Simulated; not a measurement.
# BrH (charge +1): test of scalar relativity

The task is a test of scalar relativity, for BrH (charge +1).

Computed with an electronic-structure code, driven from Python. The levels of theory stand in the script.

### Step 1. Starting point

Bond lengths: H1–Br2 1.535 Å.

No structure file is read: the coordinates are typed or built in the script.

### Step 2. The code

The input, brh_x2c.py:

```python
"""BrH(+) with and without the spin-free two-component Hamiltonian."""

import warnings

import dft as az
import numpy as np

XC = "B3LYP"
CHARGE = 1

GEOMETRY = """
H     0.00000    0.00000    0.00000
Br    0.00000    0.00000    1.53500
"""

warnings.simplefilter("ignore", az.DeckWarning)

mol = az.Crystal.molecule()
for line in GEOMETRY.strip().splitlines():
    symbol, *xyz = line.split()
    mol = mol.atom(symbol, [float(v) for v in xyz])

job = mol.calculation().functional(XC).charge(CHARGE).spin("collinear", total=1).forces()
# a set contracted for a scalar-relativistic Hamiltonian goes with the relativistic run
sets = {"none": "cc-pVTZ", "scalar": "cc-pVTZ-DK"}
found = {kind: job.basis(gaussian=basis).pseudopotentials(relativity=kind).run(threads=1).report for kind, basis in sets.items()}
for kind, each in found.items():
    dipole = 4.803205 * np.linalg.norm(each["charge_distribution"]["dipole_moment_e_ang"])
    print(f"{kind:7s} E = {each['free_energy_ev']:.4f} eV  dipole {dipole:.3f} D  largest force component {np.abs(each['forces_ev_ang']).max():.4f} eV/A")
print(f"relativity lowers the total energy by {found['none']['free_energy_ev'] - found['scalar']['free_energy_ev']:.3f} eV")
```

### Step 3. The run

Launch:

```console
> python brh_x2c.py
```

Standard output:

```text
none    E = -70053.0271 eV  dipole 1.611 D  largest force component 1.3181 eV/A
scalar  E = -70926.2056 eV  dipole 1.577 D  largest force component 1.3340 eV/A
relativity lowers the total energy by 873.178 eV
```

Run time: 3.6 s. Hardware: 1 thread of Arm Neoverse V2, shared host; peak memory 0.18 GiB.

### Step 4. The engine's runs

The 2 runs, in the order started:

| run | basis | relativity | energy (eV) | <S²> | SCF cycles | CPU time (s) |
| --- | --- | --- | --- | --- | --- | --- |
| 1 | cc-pVTZ | none | -70053.0271 | 0.75 | 17 | 1.6 |
| 2 | cc-pVTZ-DK | scalar | -70926.2056 | 0.75 | 17 | 1.6 |

### Step 5. Outcome

```
                                 quantity       value
relativistic lowering of the total energy  873.178 eV
                            runs compared           2
```

What this shows: Both runs converged. Notes:
- The geometry is a force-field or estimated start, not a minimum of this method. The basis set changes with the Hamiltonian (a set recontracted for scalar relativity), and most of the change in the total lies in the cores.
- The species is open-shell (spin multiplicity 2).
- An ion's dipole depends on the origin; the program takes it about the centre of nuclear charge.
- b3lyp holds the VWN-RPA fit, as in Gaussian; the form of ORCA and Turbomole is b3lyp5. The dipole of an ion depends on the origin.
